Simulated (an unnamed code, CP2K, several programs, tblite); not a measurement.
Energy against volume for MgSiSb2 as one 4-atom ordering (P3m1) on the wurtzite lattice, at fixed shape and fractional coordinates, computed by several methods (PBE and r2SCAN, where shown, with plane waves in the unnamed code); the cell shown is that of r2SCAN. With free coordinates or axes held, a curve is too stiff, and on another method's shape its minimum isn't the method's own volume. Space group P3m1 (No. 156), trigonal; a = 4.378 Å, c = 7.407 Å in the conventional setting, 30.74 Å³ an atom. Around Mg lie 4 Sb at 2.70–2.91 Å; around Si lie 4 Sb at 2.51–2.73 Å; around Sb lie 3 Si at 2.73 Å and 1 Mg at 2.91 Å; around Sb lie 1 Si at 2.51 Å and 3 Mg at 2.70 Å. Spin-unpolarised throughout. Whether this structure exists isn't addressed. Energies count from each curve's lowest point; fits are third-order Birch-Murnaghan.

```xyz
4
Lattice="4.3783 0.0000 0.0000 -2.1892 3.7917 0.0000 0.0000 0.0000 7.4071" Properties=species:S:1:pos:R:3 pbc="T T T"
Mg    0.0000    2.5278   -0.0852
Si    2.1892    1.2639    3.8611
Sb    0.0000    2.5278    2.8201
Sb    2.1892    1.2639    6.3664
```

GFN1-xTB (tblite), on the shape of the cell shown, as a cluster of 72 atoms at the zone centre:
```tsv
V (Å³/atom)	E (meV/atom)
27.053	3.98
28.898	0.00
30.742	34.82
32.587	97.02
34.431	177.37
```
V₀ = 28.11 Å³ an atom and B₀ = 60 GPa.

Problem. PBE, on the shape of its own relaxed cell, gives
```tsv
V (Å³/atom)	E (meV/atom)
29.520	16.43
30.462	3.93
31.405	0.00
32.347	3.36
33.289	12.93
```
What equilibrium volume and bulk modulus follow?

Solution. V₀ = 31.42 Å³ an atom and B₀ = 41 GPa.

PBE/SZV (CP2K), on the shape of the cell shown:
```csv
V (Å³/atom),E (meV/atom)
27.053,172.21
28.898,70.77
30.742,17.21
32.587,0.00
34.431,4.77
```
The points scatter about the fit by more than 0.3 meV an atom, so no fit is quoted.

light PBE (260 eV and a coarse mesh), on the shape of the cell shown:
```csv
V (Å³/atom),E (meV/atom)
28.283,58.51
29.513,28.00
30.742,0.00
31.972,4.72
33.202,12.70
34.431,31.33
```
The points scatter about the fit by more than 0.3 meV an atom, since at so low a cutoff the number of plane waves jumps with the volume, so no fit is quoted.

PBE/DZVP (CP2K), on the shape of the cell shown:

| V (Å³/atom) | E (meV/atom) |
| --- | --- |
| 27.053 | 124.62 |
| 28.898 | 41.02 |
| 30.742 | 2.97 |
| 32.587 | 0.00 |
| 34.431 | 17.73 |

The points scatter about the fit by more than 0.3 meV an atom, so no fit is quoted.

Wall times, where recorded: PBE single point in the unnamed code (11 runs, 4 atoms), 1.5 to 6 s each on 2 threads. They ran on Arm Neoverse V1. The times give a sense of scale. The hosts were shared, and the unnamed code was a development build.
